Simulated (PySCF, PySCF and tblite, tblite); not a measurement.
# C₄H₉BBrN: a scan of ring puckering

How do energy and shieldings of C₄H₉BBrN (`NB(Br)C1CCC1`) change along ring puckering?

Computed with tblite 0.8.0 (tight binding) and PySCF 2.14.0 (DFT, with response routines of our own); each step states its level. Atoms count from 0 throughout.

### Step 1. The starting structure

16 atoms, charge 0, multiplicity 1; geometry from: force field or distance geometry start.

Bonds of the start (Å): B1–Br2 2.00, B1–C3 1.60, C3–C4 1.53, C3–C6 1.52, C3–H9 1.12, C4–C5 1.53, C4–H10 1.11, C4–H11 1.11, C5–C6 1.53, C5–H12 1.11, C5–H13 1.11, C6–H14 1.11, C6–H15 1.10, N0–B1 1.54, N0–H7 1.04, N0–H8 1.05.

### Step 2. GFN2-xTB relaxation, start minimum

Job settings and geometry (Å):

```
{"job": {"xc": "GFN2-xTB", "basis": "xTB", "kind": "relax"}, "charge": 0, "multiplicity": 1}
N      2.788100    -0.666900     0.135100
B      1.531500     0.210900     0.017700
Br     1.759200     2.161000    -0.347100
C      0.078800    -0.441600     0.206900
C     -0.817300     0.273000     1.225900
C     -1.808400     0.593500     0.100300
C     -0.909700    -0.120900    -0.904900
H      2.692800    -1.420500    -0.569100
H      2.765000    -1.117700     1.079400
H      0.125300    -1.542900     0.423200
H     -1.250100    -0.419000     1.973100
H     -0.377000     1.189700     1.666600
H     -2.789200     0.090000     0.251600
H     -1.875100     1.684300    -0.101700
H     -1.396600    -1.027500    -1.313000
H     -0.524800     0.563500    -1.674000
```

Run with:

```
OMP_NUM_THREADS=1 python ens_run.py task.json out
```

One launch serves the whole session.

What it wrote:

```text
step      E/eV     max force
  0    -582.11536    1.869
  1    -582.32354    1.468
  2    -582.45152    0.876
  3    -582.49121    0.632
  4    -582.52665    0.399
  5    -582.53573    0.304
  6    -582.54683    0.219
  7    -582.55094    0.177
  8    -582.55484    0.154
  9    -582.55743    0.145
 10    -582.56121    0.177
 11    -582.56538    0.213
 12    -582.56982    0.245
 13    -582.57359    0.201
 14    -582.57663    0.120
 15    -582.57883    0.123
 16    -582.58021    0.103
 17    -582.58094    0.063
 18    -582.58134    0.040
 19    -582.58162    0.047
 20    -582.58189    0.059
 21    -582.58214    0.043
 22    -582.58236    0.035
 23    -582.58258    0.043
 24    -582.58287    0.061
 25    -582.58321    0.069
 26    -582.58354    0.061
 27    -582.58379    0.048
 28    -582.58397    0.033
 29    -582.58415    0.048
 30    -582.58439    0.045
 31    -582.58476    0.072
 32    -582.58544    0.099
 33    -582.58729    0.182
 34    -582.58739    0.560
 35    -582.59437    0.310
 36    -582.60831    0.340
 37    -582.51080    3.056
 38    -582.57160    1.373
 39    -582.54923    1.368
 40    -582.56722    1.034
 41    -582.57704    0.472
 42    -582.56886    0.903
 43    -582.57985    0.344
 44    -582.58116    0.283
 45    -582.58175    0.679
 46    -582.58582    0.268
 47    -582.58806    0.328
 48    -582.59007    0.596
 49    -582.58782    0.408
 50    -582.58560    1.385
 51    -582.59261    0.665
 52    -582.59733    0.802
 53    -582.51439    2.261
 54    -582.59271    0.823
 55    -582.58739    0.848
 56    -582.67729    0.944
 57    -582.58800    0.781
 58    -582.44615    2.126
 59    -582.60449    0.588
 60    -582.64401    0.796
 61    -582.74002    1.944
 62    -582.64373    1.557
 63    -582.48376    3.394
 64    -582.63107    0.508
 65    -582.57561    1.009
 66    -582.62742    1.534
 67    -582.60231    1.242
 68    -582.61640    2.630
 69    -582.61716    0.592
 70    -582.60926    1.161
 71    -582.62124    0.489
 72    -582.62581    0.431
 73    -582.65086    0.703
 74    -582.66467    0.614
 75    -582.62284    0.731
 76    -582.75452    1.512
 77    -582.80063    2.739
 78    -582.87931    0.990
 79    -582.88890    2.176
 80    -583.01837    1.135
 81    -583.15438    1.801
 82    -583.28525    1.869
 83    -583.35648    0.675
 84    -583.32207    1.818
 85    -583.39555    0.787
 86    -583.41175    0.480
 87    -583.45352    0.367
 88    -583.46163    0.284
 89    -583.47140    0.329
 90    -583.47863    0.289
 91    -583.48460    0.188
 92    -583.49045    0.202
 93    -583.49593    0.291
 94    -583.50005    0.147
 95    -583.50360    0.244
 96    -583.50779    0.148
 97    -583.51095    0.126
 98    -583.51309    0.165
 99    -583.51498    0.177
100    -583.51684    0.164
101    -583.51903    0.141
102    -583.52131    0.133
103    -583.52336    0.146
104    -583.52486    0.107
105    -583.52615    0.090
106    -583.52722    0.077
107    -583.52795    0.057
108    -583.52849    0.054
109    -583.52900    0.059
110    -583.52953    0.058
111    -583.53001    0.050
112    -583.53032    0.050
113    -583.53050    0.031
114    -583.53059    0.021
115    -583.53064    0.021
116    -583.53069    0.016
117    -583.53073    0.018
118    -583.53075    0.017
119    -583.53076    0.010
120    -583.53077    0.006
121    -583.53077    0.008
122    -583.53078    0.009
123    -583.53079    0.006
124    -583.53079    0.004
125    -583.53079    0.004
126    -583.53079    0.005
127    -583.53080    0.005
128    -583.53080    0.006
129    -583.53081    0.007
130    -583.53081    0.007
131    -583.53082    0.011
132    -583.53084    0.015
133    -583.53087    0.017
134    -583.53091    0.021
135    -583.53096    0.023
136    -583.53105    0.029
137    -583.53120    0.042
138    -583.53150    0.058
139    -583.53194    0.085
140    -583.53279    0.084
141    -583.53355    0.129
142    -583.53442    0.153
143    -583.53548    0.120
144    -583.53633    0.070
145    -583.53727    0.075
146    -583.53789    0.103
147    -583.53824    0.056
148    -583.53870    0.065
149    -583.53899    0.050
150    -583.53942    0.031
151    -583.53954    0.023
152    -583.53962    0.022
153    -583.53966    0.014
154    -583.53970    0.013
155    -583.53972    0.010
156    -583.53973    0.008
157    -583.53974    0.006
158    -583.53974    0.004
159    -583.53974    0.005
160    -583.53975    0.005
161    -583.53975    0.002
```

Relaxing gained 1.424 eV and moved the atoms by 0.51 Å on average (rms).

### Step 3. Relaxed scan, ring puckering

Job settings and geometry (Å):

```
{"job": {"xc": "GFN2-xTB", "basis": "xTB", "coordinate": [["t", [3, 4, 5, 6], 1]], "kind": "drive"}, "charge": 0, "multiplicity": 1}
N      2.596451    -0.892476     0.240804
B      1.562091     0.013882     0.101535
Br     2.030581     1.835347    -0.181267
C      0.039901    -0.408163     0.176366
C     -0.871185     0.342010     1.184960
C     -1.944845     0.490969     0.099974
C     -0.911598     0.069916    -0.952413
H      2.457762    -1.876788     0.394917
H      3.571592    -0.639189     0.200378
H     -0.068941    -1.488019     0.316526
H     -1.152063    -0.220531     2.073540
H     -0.456626     1.301240     1.492607
H     -2.754318    -0.228860     0.207117
H     -2.369410     1.485623    -0.018574
H     -1.223179    -0.695751    -1.660699
H     -0.513812     0.919734    -1.505730
```

What it wrote:

```text
point  coordinate     E/eV
  0     -8.100     -583.53646
  1     -0.000     -583.53027
  2      8.000     -583.53213
  3     15.400     -583.52036
  4     22.200     -583.46272
  5     28.500     -583.33992
  6     34.100     -583.13933
```

The highest point is number 6, 9.2 kcal/mol above the first.

### Step 4. Relaxed scan, ring puckering

job is that of step 3.

What it wrote:

```text
point  coordinate     E/eV
  0    -15.800     -583.53802
  1    -22.900     -583.50678
  2    -29.200     -583.41636
  3    -34.800     -583.24802
```

The highest point is number 3, 6.7 kcal/mol above the first.

### Step 5. Shieldings, coordinate held at -34.8: PBE/pcSseg-1

Job settings and geometry (Å):

```
{"job": {"kind": "nmr", "xc": "PBE", "basis": "pcSseg-1", "every": 1, "pop": false}, "charge": 0, "multiplicity": 1}
N      2.540247    -1.051167     0.245836
B      1.595183    -0.049426     0.120099
Br     2.234864     1.722908    -0.149205
C      0.042119    -0.323603     0.190341
C     -0.848724     0.544215     1.108521
C     -1.982357     0.229424     0.130024
C     -0.894684     0.275328    -0.941803
H      2.310309    -2.019468     0.391931
H      3.534571    -0.889975     0.202771
H     -0.200859    -1.377150     0.328109
H     -0.957553     0.218162     2.145291
H     -0.565231     1.591896     1.082376
H     -2.380625    -0.770671     0.270086
H     -2.803847     0.944545     0.051658
H     -1.027081    -0.325527    -1.842169
H     -0.607866     1.287629    -1.204403
```

What it wrote:

```text
coarse grid: 60600 points
cycle   1  E = -2810.5381778674  dE = -5.161e-01  |g| = 1.033e+00  |ddm| = 3.665e+00
cycle   2  E = -2810.3541695497  dE =  1.840e-01  |g| = 1.184e+00  |ddm| = 1.576e+00
cycle   3  E = -2810.6226577079  dE = -2.685e-01  |g| = 3.535e-01  |ddm| = 1.339e+00
cycle   4  E = -2810.6529049911  dE = -3.025e-02  |g| = 6.081e-02  |ddm| = 3.723e-01
cycle   5  E = -2810.6534374121  dE = -5.324e-04  |g| = 4.348e-02  |ddm| = 8.959e-02
cycle   6  E = -2810.6538674401  dE = -4.300e-04  |g| = 4.219e-03  |ddm| = 3.397e-02
cycle   7  E = -2810.6538711457  dE = -3.706e-06  |g| = 2.454e-03  |ddm| = 7.305e-03
final grid: 128456 points
cycle   8  E = -2810.6538954971  dE =  3.189e-06  |g| = 4.436e-03  |ddm| = 6.165e-03
cycle   9  E = -2810.6538829534  dE =  1.254e-05  |g| = 8.461e-03  |ddm| = 1.090e-02
cycle  10  E = -2810.6539000026  dE = -1.705e-05  |g| = 6.247e-04  |ddm| = 7.123e-03
cycle  11  E = -2810.6539000864  dE = -8.382e-08  |g| = 9.790e-05  |ddm| = 5.717e-04
cycle  12  E = -2810.6539000886  dE = -2.263e-09  |g| = 1.021e-05  |ddm| = 9.107e-05
cycle  13  E = -2810.6539000887  dE = -1.728e-11  |g| = 2.586e-06  |ddm| = 1.159e-05
converged SCF energy = -2810.6539000887

GIAO shielding tensors (ppm)
atom      isotropic    diamagn.    paramagn.     s11        s22        s33       span
  0 N      151.915     312.985    -161.069     71.707    180.107    203.933    132.226
  1 B       54.970     191.931    -136.961     26.879     48.143     89.888     63.010
  2 Br    2459.276    3125.194    -665.919   2041.514   2631.109   2705.205    663.691
  3 C      138.516     250.052    -111.535    110.041    136.109    169.400     59.359
  4 C      148.422     248.398     -99.976    130.027    151.904    163.335     33.309
  5 C      150.397     251.984    -101.587    133.294    152.697    165.199     31.906
  6 C      145.209     247.978    -102.770    126.171    148.703    160.752     34.580
  7 H       27.580      30.735      -3.155     22.067     25.033     35.639     13.572
  8 H       27.570      28.450      -0.880     21.345     25.779     35.584     14.239
  9 H       30.045      34.223      -4.179     26.332     31.496     32.306      5.973
 10 H       29.804      30.410      -0.605     25.859     26.490     37.064     11.204
 11 H       29.509      31.525      -2.016     26.097     30.899     31.532      5.434
 12 H       29.803      31.548      -1.745     26.410     28.465     34.534      8.125
 13 H       29.717      29.865      -0.148     24.890     26.587     37.675     12.785
 14 H       29.720      30.771      -1.051     25.817     26.555     36.787     10.970
 15 H       29.499      31.656      -2.157     26.119     30.914     31.465      5.346
```

Run time: 48 s. Hardware: 1 thread of Intel Xeon at 2.80GHz, shared host; peak memory 0.72 GiB.

Key values: HOMO -6.47 eV, LUMO -0.52 eV; dipole 2.58 D.

The fields below are evaluated on a grid from the run's orbitals.

Frontier orbitals at PBE/pcSseg-1, with the share of their density that lies nearest to each atom:

| orbital | energy (eV) | lies on |
| --- | --- | --- |
| HOMO | -6.47 | Br2 51 %; C3 14 %; B1 8 % |
| LUMO | -0.52 | B1 48 %; N0 14 %; Br2 10 % |

ELF in a plane through or near 10 of the atoms.

Ten even steps from ' ' (0.00) to '@' (1.00):
```
                                                        
                                                        
              ::----====--::                            
            ::++**######**++                            
          ::++##%%::::**%%##..                          
          ::**%%##++**::%%##                            
            --**##..--==**--                            
              ..==######--            ..****..          
        ####++..::--..::++--..    ..--@@@@@@@@..        
      ==@@@@@@##**--@@..@@**++::--++++@@@@@@@@--        
      --@@@@@@==--%%--##%%**::----::##%%@@@@##..        
        --++****==++..==**++**::..++****==--..          
            **@@@@++  ..@@@@@@::..@@@@@@++              
          ..%%@@@@**  ::@@@@@@::..@@@@@@##              
            --%%%%..    %%@@##    ++@@%%::              
                          ::        ..                  
                                                        
                                                        
                                                        
                                                        
```
The map spans 12.5 Å across and 9.7 Å up, centred on the molecule. Atoms in the plane (x, y in Å): N0 (-2.7, -0.4), B1 (-1.6, 0.4), Br2 (-1.7, 2.2), C3 (-0.1, -0.3), C5 (2.0, -0.3), H7 (-2.7, -1.4), H8 (-3.6, 0.0), H9 (-0.2, -1.4), H12 (2.1, -1.4), H13 (3.0, 0.2).

On the surface of density 0.002 e/bohr³ the electrostatic potential runs from -0.63 V near Br2 to 1.80 V near H7.

### Step 6. Shieldings, coordinate held at -8.1: PBE/pcSseg-1

Job settings and geometry (Å):

```
{"job": {"kind": "nmr", "xc": "PBE", "basis": "pcSseg-1", "every": 1, "pop": false}, "charge": 0, "multiplicity": 1}
N      2.606559    -0.847852     0.233912
B      1.547727     0.030643     0.101478
Br     1.962338     1.864862    -0.180569
C      0.038544    -0.436839     0.181297
C     -0.879644     0.297204     1.196101
C     -1.912258     0.551916     0.089880
C     -0.917638     0.022275    -0.951832
H      2.493695    -1.835729     0.386228
H      3.574532    -0.569574     0.188990
H     -0.035400    -1.519571     0.321126
H     -1.219318    -0.309037     2.033960
H     -0.441227     1.215271     1.586154
H     -2.806837    -0.061525     0.184230
H     -2.210677     1.590335    -0.037394
H     -1.283783    -0.774401    -1.596881
H     -0.498342     0.810354    -1.576477
```

What it wrote:

```text
coarse grid: 60600 points
cycle   1  E = -2810.5418732309  dE = -5.404e-01  |g| = 1.040e+00  |ddm| = 3.753e+00
cycle   2  E = -2810.3523335168  dE =  1.895e-01  |g| = 1.197e+00  |ddm| = 1.624e+00
cycle   3  E = -2810.6304443309  dE = -2.781e-01  |g| = 3.509e-01  |ddm| = 1.370e+00
cycle   4  E = -2810.6603570921  dE = -2.991e-02  |g| = 6.047e-02  |ddm| = 3.686e-01
cycle   5  E = -2810.6608787852  dE = -5.217e-04  |g| = 4.350e-02  |ddm| = 9.005e-02
cycle   6  E = -2810.6613079142  dE = -4.291e-04  |g| = 4.345e-03  |ddm| = 3.396e-02
cycle   7  E = -2810.6613116410  dE = -3.727e-06  |g| = 2.679e-03  |ddm| = 7.627e-03
final grid: 128456 points
cycle   8  E = -2810.6613101338  dE =  4.064e-06  |g| = 4.929e-03  |ddm| = 6.858e-03
cycle   9  E = -2810.6612944027  dE =  1.573e-05  |g| = 9.429e-03  |ddm| = 1.217e-02
cycle  10  E = -2810.6613158438  dE = -2.144e-05  |g| = 6.824e-04  |ddm| = 7.904e-03
cycle  11  E = -2810.6613159464  dE = -1.026e-07  |g| = 8.359e-05  |ddm| = 6.152e-04
cycle  12  E = -2810.6613159480  dE = -1.628e-09  |g| = 1.192e-05  |ddm| = 8.897e-05
cycle  13  E = -2810.6613159481  dE = -3.729e-11  |g| = 2.840e-06  |ddm| = 1.209e-05
converged SCF energy = -2810.6613159481

GIAO shielding tensors (ppm)
atom      isotropic    diamagn.    paramagn.     s11        s22        s33       span
  0 N      150.890     312.975    -162.086     72.091    177.672    202.906    130.815
  1 B       53.136     192.625    -139.489     25.437     46.346     87.624     62.187
  2 Br    2494.638    3125.374    -630.736   2100.367   2656.928   2726.618    626.251
  3 C      152.975     249.573     -96.599    136.217    158.607    164.100     27.883
  4 C      156.186     248.649     -92.462    142.872    149.031    176.656     33.784
  5 C      160.944     250.769     -89.826    147.528    158.733    176.569     29.042
  6 C      156.179     247.866     -91.687    143.119    148.884    176.534     33.415
  7 H       27.630      30.643      -3.013     21.980     25.045     35.864     13.884
  8 H       27.587      28.624      -1.036     21.352     25.816     35.594     14.242
  9 H       29.329      33.439      -4.110     25.970     29.449     32.568      6.598
 10 H       29.513      30.325      -0.811     26.302     26.795     35.443      9.140
 11 H       29.234      31.003      -1.769     25.483     30.518     31.701      6.219
 12 H       29.337      30.009      -0.672     26.429     26.766     34.815      8.386
 13 H       29.511      29.819      -0.309     25.830     27.319     35.383      9.553
 14 H       29.516      30.515      -0.999     26.316     26.780     35.453      9.137
 15 H       29.189      31.105      -1.915     25.363     30.669     31.537      6.174
```

It took 38 s on 1 thread of Intel Xeon at 2.80GHz, shared host; peak memory 0.87 GiB.

In short: HOMO -6.54 eV, LUMO -0.51 eV; dipole 2.62 D.

### Step 7. Shieldings, coordinate held at 22.2: PBE/pcSseg-1

Job settings and geometry (Å):

```
{"job": {"kind": "nmr", "xc": "PBE", "basis": "pcSseg-1", "every": 1, "pop": false}, "charge": 0, "multiplicity": 1}
N      2.604747    -0.591580     0.193097
B      1.439017     0.145601     0.088338
Br     1.639467     2.014641    -0.189590
C      0.026705    -0.560736     0.200584
C     -0.981715     0.049714     1.208176
C     -1.612807     0.827383     0.048576
C     -1.018270    -0.216157    -0.902632
H      2.620653    -1.586764     0.338849
H      3.529345    -0.194623     0.129225
H      0.166875    -1.639882     0.334907
H     -1.653006    -0.704490     1.611907
H     -0.567741     0.636679     2.028771
H     -2.698195     0.921610     0.054737
H     -1.174480     1.811896    -0.082995
H     -1.697485    -1.045208    -1.084655
H     -0.630872     0.147657    -1.854295
```

What it wrote:

```text
coarse grid: 60600 points
cycle   1  E = -2810.5404407740  dE = -5.237e-01  |g| = 1.041e+00  |ddm| = 3.706e+00
cycle   2  E = -2810.3447485200  dE =  1.957e-01  |g| = 1.209e+00  |ddm| = 1.617e+00
cycle   3  E = -2810.6281306677  dE = -2.834e-01  |g| = 3.538e-01  |ddm| = 1.361e+00
cycle   4  E = -2810.6585119882  dE = -3.038e-02  |g| = 5.950e-02  |ddm| = 3.699e-01
cycle   5  E = -2810.6590278803  dE = -5.159e-04  |g| = 4.267e-02  |ddm| = 9.201e-02
cycle   6  E = -2810.6594455099  dE = -4.176e-04  |g| = 4.474e-03  |ddm| = 3.492e-02
cycle   7  E = -2810.6594491385  dE = -3.629e-06  |g| = 2.933e-03  |ddm| = 7.501e-03
final grid: 128456 points
cycle   8  E = -2810.6594987791  dE =  5.584e-06  |g| = 5.624e-03  |ddm| = 8.010e-03
cycle   9  E = -2810.6594764751  dE =  2.230e-05  |g| = 1.108e-02  |ddm| = 1.402e-02
cycle  10  E = -2810.6595064173  dE = -2.994e-05  |g| = 7.429e-04  |ddm| = 9.125e-03
cycle  11  E = -2810.6595065444  dE = -1.270e-07  |g| = 6.926e-05  |ddm| = 6.940e-04
cycle  12  E = -2810.6595065455  dE = -1.120e-09  |g| = 1.265e-05  |ddm| = 7.599e-05
cycle  13  E = -2810.6595065455  dE = -3.365e-11  |g| = 2.403e-06  |ddm| = 1.249e-05
converged SCF energy = -2810.6595065455

GIAO shielding tensors (ppm)
atom      isotropic    diamagn.    paramagn.     s11        s22        s33       span
  0 N      148.382     313.202    -164.820     69.018    174.466    201.661    132.643
  1 B       53.639     192.149    -138.510     22.270     44.976     93.671     71.401
  2 Br    2481.922    3125.382    -643.459   2089.370   2585.116   2771.280    681.910
  3 C      150.400     248.990     -98.590    142.022    153.210    155.968     13.946
  4 C      153.100     248.984     -95.884    140.738    150.472    168.091     27.354
  5 C      158.250     249.682     -91.432    140.821    162.611    171.319     30.498
  6 C      152.604     248.189     -95.585    140.219    149.859    167.734     27.515
  7 H       27.616      30.631      -3.015     22.067     25.034     35.747     13.680
  8 H       27.619      28.875      -1.256     21.732     25.774     35.352     13.620
  9 H       29.667      33.278      -3.610     24.775     29.602     34.626      9.851
 10 H       29.251      30.890      -1.639     26.241     27.049     34.463      8.222
 11 H       29.637      30.415      -0.778     25.282     28.534     35.097      9.815
 12 H       29.861      29.563       0.297     25.651     26.838     37.093     11.442
 13 H       28.476      31.063      -2.587     23.111     30.271     32.046      8.934
 14 H       29.256      30.960      -1.704     26.284     27.028     34.455      8.171
 15 H       29.611      30.642      -1.031     25.207     28.641     34.985      9.778
```

Wall time 39 s (1 thread of Intel Xeon at 2.80GHz, shared host); peak memory 0.87 GiB.

Key values: HOMO -6.40 eV, LUMO -0.48 eV; dipole 2.54 D.

(Continued in part 2 of 4.)
